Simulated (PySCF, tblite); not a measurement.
# C₄H₅BF₄Se: geometry, infrared bands and NMR shifts

Wanted: the infrared bands and NMR shifts of C₄H₅BF₄Se (`FB[C@@H]1[Se]C[C@@H]1C(F)(F)F`), by calculation.

Computed with tblite 0.8.0 and PySCF 2.14.0, with density-fitted response routines of our own, on a single molecule in the gas phase. Atoms are numbered from 0 throughout.

## 1. Starting geometry

15 atoms, charge 0, multiplicity 1; geometry from: force field or distance geometry start.

Bonds of the start (Å): F0–B1 1.45, B1–C2 1.58, C2–Se3 1.95, Se3–C4 1.95, C4–C5 1.53, C5–C6 1.54, C6–F7 1.38, C6–F8 1.39, C6–F9 1.38, C5–C2 1.55, B1–H10 1.19, C2–H11 1.11, C4–H12 1.11, C4–H13 1.10, C5–H14 1.11.

## 2. Relaxing the molecule with GFN2-xTB

What the job is given:

```
{"job": {"kind": "relax", "xc": "GFN2-xTB", "basis": "xTB"}, "charge": 0, "multiplicity": 1}
F      2.986300    -1.175800    -0.846500
B      1.989100    -0.474700    -0.056900
C      0.842400     0.354700    -0.759600
Se     0.819300     2.195000    -0.110100
C     -0.945800     1.423900     0.214100
C     -0.641600     0.056500    -0.405300
C     -0.927900    -1.115400     0.549500
F     -2.288100    -1.210100     0.754400
F     -0.313700    -0.942100     1.784300
F     -0.486900    -2.302100    -0.004800
H      2.115200    -0.451000     1.125400
H      0.975700     0.349700    -1.862800
H     -1.727300     1.973600    -0.358300
H     -1.172400     1.395300     1.290000
H     -1.228700    -0.069600    -1.335500
```

On the command line:

```sh
> OMP_NUM_THREADS=1 python probes_run.py task.json out
```

This one command runs all jobs of the session in turn.

Log:

```text
step      E/eV     max force
  0    -937.89404    3.637
  1    -938.31049    2.024
  2    -938.41618    2.532
  3    -938.46965    0.402
  4    -938.48056    0.265
  5    -938.49053    0.221
  6    -938.49637    0.209
  7    -938.50308    0.130
  8    -938.50559    0.087
  9    -938.50711    0.102
 10    -938.50859    0.111
 11    -938.51036    0.108
 12    -938.51176    0.084
 13    -938.51271    0.072
 14    -938.51346    0.060
 15    -938.51429    0.083
 16    -938.51525    0.105
 17    -938.51628    0.098
 18    -938.51723    0.079
 19    -938.51804    0.076
 20    -938.51873    0.067
 21    -938.51940    0.089
 22    -938.52018    0.081
 23    -938.52114    0.080
 24    -938.52227    0.093
 25    -938.52360    0.124
 26    -938.52530    0.164
 27    -938.52750    0.159
 28    -938.53006    0.126
 29    -938.53257    0.128
 30    -938.53480    0.112
 31    -938.53673    0.122
 32    -938.53789    0.139
 33    -938.53884    0.116
 34    -938.53984    0.077
 35    -938.54063    0.060
 36    -938.54124    0.080
 37    -938.54201    0.096
 38    -938.54265    0.075
 39    -938.54333    0.071
 40    -938.54427    0.078
 41    -938.54579    0.109
 42    -938.54770    0.152
 43    -938.54945    0.127
 44    -938.55080    0.072
 45    -938.55164    0.062
 46    -938.55200    0.143
 47    -938.55283    0.093
 48    -938.55353    0.056
 49    -938.55420    0.075
 50    -938.55469    0.049
 51    -938.55514    0.056
 52    -938.55556    0.058
 53    -938.55596    0.060
 54    -938.55634    0.066
 55    -938.55685    0.074
 56    -938.55754    0.079
 57    -938.55864    0.090
 58    -938.56044    0.115
 59    -938.56277    0.120
 60    -938.56464    0.113
 61    -938.56581    0.091
 62    -938.56658    0.080
 63    -938.56754    0.085
 64    -938.56867    0.089
 65    -938.56987    0.071
 66    -938.57087    0.085
 67    -938.57190    0.085
 68    -938.57304    0.091
 69    -938.57463    0.091
 70    -938.57613    0.104
 71    -938.57788    0.115
 72    -938.57931    0.120
 73    -938.58092    0.110
 74    -938.58212    0.122
 75    -938.58329    0.072
 76    -938.58406    0.062
 77    -938.58504    0.052
 78    -938.58553    0.052
 79    -938.58591    0.050
 80    -938.58620    0.042
 81    -938.58641    0.037
 82    -938.58655    0.036
 83    -938.58668    0.033
 84    -938.58684    0.037
 85    -938.58702    0.044
 86    -938.58723    0.042
 87    -938.58746    0.044
 88    -938.58776    0.061
 89    -938.58816    0.077
 90    -938.58861    0.077
 91    -938.58899    0.052
 92    -938.58927    0.041
 93    -938.58953    0.040
 94    -938.58979    0.050
 95    -938.59003    0.047
 96    -938.59018    0.030
 97    -938.59025    0.016
 98    -938.59028    0.011
 99    -938.59031    0.013
100    -938.59034    0.014
101    -938.59037    0.013
102    -938.59039    0.010
```

Along the way: (not every step is listed)

```csv
step,energy from step 0 (eV),largest force (eV/Å)
0,0.0000,3.6366
1,-0.4164,2.0236
2,-0.5221,2.5319
3,-0.5756,0.4018
4,-0.5865,0.2654
5,-0.5965,0.2208
6,-0.6023,0.2090
7,-0.6090,0.1296
8,-0.6115,0.0874
16,-0.6212,0.1051
24,-0.6282,0.0930
32,-0.6438,0.1387
40,-0.6502,0.0783
48,-0.6595,0.0556
56,-0.6635,0.0792
64,-0.6746,0.0893
72,-0.6853,0.1203
80,-0.6922,0.0425
88,-0.6937,0.0610
96,-0.6961,0.0298
97,-0.6962,0.0163
98,-0.6962,0.0112
99,-0.6963,0.0134
100,-0.6963,0.0140
101,-0.6963,0.0128
102,-0.6963,0.0104
```

Close pairs (by a distance rule), those that changed most:

```csv
bond,before (Å),after (Å),change (Å)
F0–B1,1.452,1.316,-0.136
C2–Se3,1.952,2.034,+0.083
C6–F8,1.390,1.339,-0.051
C6–F9,1.382,1.341,-0.041
Se3–C4,1.953,1.988,+0.035
C6–F7,1.379,1.344,-0.035
C4–H12,1.114,1.087,-0.026
C2–C5,1.555,1.531,-0.023
```

The end geometry stands in the next job.

## 3. Harmonic vibrations with GFN2-xTB

What the job is given:

```
{"job": {"kind": "ir", "xc": "GFN2-xTB", "basis": "xTB"}, "charge": 0, "multiplicity": 1}
F      3.150070    -0.421644    -0.469943
B      1.967049    -0.235405     0.075970
C      0.777561     0.069305    -0.897445
Se     0.846932     2.091380    -0.684464
C     -0.731128     1.393008     0.303422
C     -0.678460     0.051429    -0.423302
C     -1.060241    -1.152053     0.423763
F     -2.387589    -1.209705     0.625843
F     -0.499760    -1.155743     1.639900
F     -0.711042    -2.304946    -0.165758
H      1.905316    -0.217052     1.244152
H      0.915579    -0.231023    -1.935295
H     -1.639708     1.971789     0.155899
H     -0.497202     1.313102     1.364037
H     -1.361793     0.045547    -1.278689
```

Log:

```text
mode    cm-1     km/mol
  1      33.9      0.03
  2      59.6      0.88
  3      82.4      3.33
  4     118.1      6.60
  5     196.3      2.07
  6     208.4      9.11
  7     234.3      6.23
  8     270.5      1.41
  9     308.3      8.83
 10     396.6      3.87
 11     457.1     11.09
 12     499.0     13.03
 13     531.4      4.32
 14     564.3     14.75
 15     625.9     12.45
 16     663.3     15.89
 17     725.8    131.14
 18     795.6      9.38
 19     830.0      1.45
 20     929.8     71.82
 21     978.3      6.68
 22    1005.6     31.59
 23    1047.4     89.92
 24    1056.0    155.60
 25    1062.3    171.72
 26    1083.8     61.65
 27    1135.4     14.24
 28    1146.6     26.69
 29    1195.2    152.28
 30    1203.1    163.70
 31    1256.5     14.64
 32    1294.5     42.62
 33    1307.3    272.75
 34    1423.6      2.51
 35    2657.7     74.22
 36    2950.7      6.19
 37    2988.1     10.23
 38    2996.2      9.63
 39    3011.7      6.99
```

Which atoms move in the most intense modes:

```csv
cm⁻¹,km/mol,atoms
726,131.1,"H10 61 %, B1 29 %"
1047,89.9,"H10 37 %, C6 28 %"
1056,155.6,"H10 31 %, C6 25 %"
1062,171.7,"C6 57 %, F9 12 %"
1195,152.3,"C6 49 %, H14 15 %, C5 13 %"
1203,163.7,"H11 24 %, B1 20 %, F0 12 %, C5 12 %"
1307,272.8,"B1 35 %, C2 22 %, H11 20 %"
2658,74.2,H10 92 %
```

## 4. NMR shieldings: PBE0/pcSseg-1

The job, as its differences from that of step 3:

```diff
@@ -1,2 +1,2 @@
-{"job": {"kind": "ir", "xc": "GFN2-xTB", "basis": "xTB"}, "charge": 0, "multiplicity": 1}
+{"job": {"kind": "nmr", "xc": "PBE0", "basis": "pcSseg-1"}, "charge": 0, "multiplicity": 1}
 F      3.150070    -0.421644    -0.469943
```

With the program's defaults for keys left out, this is: GIAO PBE0/pcSseg-1 NMR shielding, non-relativistic, gas phase.

Log:

```text
coarse grid: 66792 points
cycle   1  E = -2979.9188766787  dE =  4.833e-01  |g| = 1.157e+00  |ddm| = 3.698e+00
cycle   2  E = -2979.7619987620  dE =  1.569e-01  |g| = 1.490e+00  |ddm| = 1.356e+00
cycle   3  E = -2980.0757798165  dE = -3.138e-01  |g| = 1.687e-01  |ddm| = 9.110e-01
cycle   4  E = -2980.0791322687  dE = -3.352e-03  |g| = 5.995e-02  |ddm| = 1.219e-01
cycle   5  E = -2980.0795780580  dE = -4.458e-04  |g| = 1.810e-02  |ddm| = 5.733e-02
cycle   6  E = -2980.0796602759  dE = -8.222e-05  |g| = 3.908e-03  |ddm| = 2.115e-02
cycle   7  E = -2980.0796639771  dE = -3.701e-06  |g| = 1.315e-03  |ddm| = 4.022e-03
final grid: 142392 points
cycle   8  E = -2980.0797824337  dE =  1.030e-07  |g| = 1.780e-03  |ddm| = 3.497e-03
cycle   9  E = -2980.0797818287  dE =  6.049e-07  |g| = 2.528e-03  |ddm| = 3.140e-03
cycle  10  E = -2980.0797829780  dE = -1.149e-06  |g| = 1.893e-04  |ddm| = 2.012e-03
cycle  11  E = -2980.0797829877  dE = -9.697e-09  |g| = 2.875e-05  |ddm| = 2.190e-04
cycle  12  E = -2980.0797829878  dE = -1.128e-10  |g| = 9.028e-06  |ddm| = 2.580e-05
converged SCF energy = -2980.0797829878

GIAO shielding tensors (ppm)
atom      isotropic    diamagn.    paramagn.     s11        s22        s33       span
  0 F      243.684     462.509    -218.825     64.872    177.406    488.774    423.902
  1 B       64.231     190.300    -126.069     37.801     63.404     91.489     53.688
  2 C      149.480     251.419    -101.939    129.341    137.936    181.161     51.820
  3 Se    1696.334    2999.309   -1302.975    871.875   1560.092   2657.034   1785.159
  4 C      161.557     246.562     -85.005    140.637    157.169    186.866     46.229
  5 C      141.731     248.789    -107.058    119.036    139.023    167.133     48.097
  6 C       53.244     240.370    -187.126     48.744     53.447     57.543      8.799
  7 F      259.111     471.347    -212.236    173.592    256.099    347.641    174.048
  8 F      256.143     474.489    -218.345    175.938    265.229    327.263    151.324
  9 F      264.547     473.304    -208.758    177.375    272.464    343.800    166.425
 10 H       26.122      28.915      -2.793     23.652     26.529     28.185      4.533
 11 H       28.351      30.930      -2.579     24.730     26.025     34.298      9.568
 12 H       28.993      28.856       0.136     23.883     26.127     36.967     13.084
 13 H       27.941      28.805      -0.864     24.338     26.387     33.097      8.759
 14 H       27.747      30.274      -2.527     24.344     27.568     31.329      6.985
```

Wall time 89 s (1 thread of Arm Neoverse N1, shared host); peak memory 0.91 GiB.

The references, computed at this level on geometries of the same kind, shield at (ppm): 1H TMS 31.72, 13C TMS 186.9, 19F CFCl3 170.9, 11B BF3·OEt2 100.1, 77Se Me2Se 1758. Their shielding less the atom's gives the shift. The references are single molecules in the gas phase, so shifts against H2O, NH3, PH3, H3PO4 or CFCl3 are not on the usual liquid scales and can be off by tens of ppm. Atoms listed in one row are averaged.

```csv
atoms,environment,σ (ppm),δ (ppm)
C6,CF3 carbon,53.2,133.7
C5,sp3 CH in a ring,141.7,45.2
C2,sp3 CH bonded to B and Se,149.5,37.4
C4,sp3 CH2 bonded to Se,161.6,25.4
H10,"hydrogen on a boron bonded to C, F",26.12,5.60
H14,hydrogen on an sp3 CH in a ring,27.75,3.97
H13,hydrogen on an sp3 CH2 bonded to Se,27.94,3.78
H11,hydrogen on an sp3 CH bonded to B and Se,28.35,3.37
H12,hydrogen on an sp3 CH2 bonded to Se,28.99,2.72
F0,fluorine bonded to B,243.7,-72.7
"F7, F8, F9",fluorine of a CF3 group,259.9,-89.0
B1,"boron bonded to C, F, H",64.2,35.8
Se3,"selenium bonded to 2 C, in a 4-membered ring",1696,62
```

The run also stored atomic charges by several schemes (e):

```csv
atoms,Mulliken,IAO,Hirshfeld,ESP fit
F0,-0.28,-0.30,-0.13,-0.24
B1,0.57,0.35,0.17,0.41
C2,-0.39,-0.33,-0.11,-0.08
Se3,-0.10,0.17,0.09,-0.05
C4,-0.16,-0.35,-0.08,-0.19
C5,-0.32,-0.15,-0.05,-0.52
C6,0.87,0.80,0.26,0.67
"F7, F8, F9",-0.27,-0.28,-0.09,-0.20
```

Mayer bond orders: F0–B1 1.14, B1–C2 0.88, C2–Se3 0.98, Se3–C4 1.01, C4–C5 0.96, C5–C6 0.96, C6–F7 0.99, C6–F8 1.00, C6–F9 0.99, C5–C2 0.93.

Ring of atoms C2, Se3, C4, C5: NICS(0) -4.8, NICS(1) -1.0, NICS(1)zz 7.5 ppm (means of both faces).

## 5. Outcome

| quantity | value |
| --- | --- |
| strongest single infrared mode (GFN2-xTB) | 1307 cm⁻¹, 273 km/mol |
| zero-point energy (GFN2-xTB) | 56.2 kcal/mol |
| 13C shifts against TMS (PBE0/pcSseg-1) | 133.7, 45.2, 37.4, 25.4 ppm |
| 1H shifts against TMS (PBE0/pcSseg-1) | 5.60, 3.97, 3.78, 3.37, 2.72 ppm |
| 19F shifts against CFCl3 (PBE0/pcSseg-1, means over atoms taken as alike) | -72.7, -89.0 ppm |
| 11B shifts against BF3·OEt2 (PBE0/pcSseg-1) | 35.8 ppm |
| 77Se shifts against Me2Se (PBE0/pcSseg-1) | 62 ppm |

The optimisation took 102 steps and gained 0.696 eV; among the close pairs (by a distance rule), F0–B1 changed most, from 1.452 to 1.316 Å. All 39 modes are real, so the xTB geometry is a minimum. The strongest single mode, at 1307 cm⁻¹, has its largest shares on B1, C2 and H11 (the list is cut at 3 atoms). GFN2-xTB is a fitted tight-binding method: band positions and strengths are rough. Its intensities can rank the bands wrongly. At PBE0/pcSseg-1: The widest tensor belongs to Se3: span 1785 ppm, with a paramagnetic part of -1303 ppm. Spin-orbit coupling is left out, which matters for shieldings and couplings at and beside the heavy atoms.
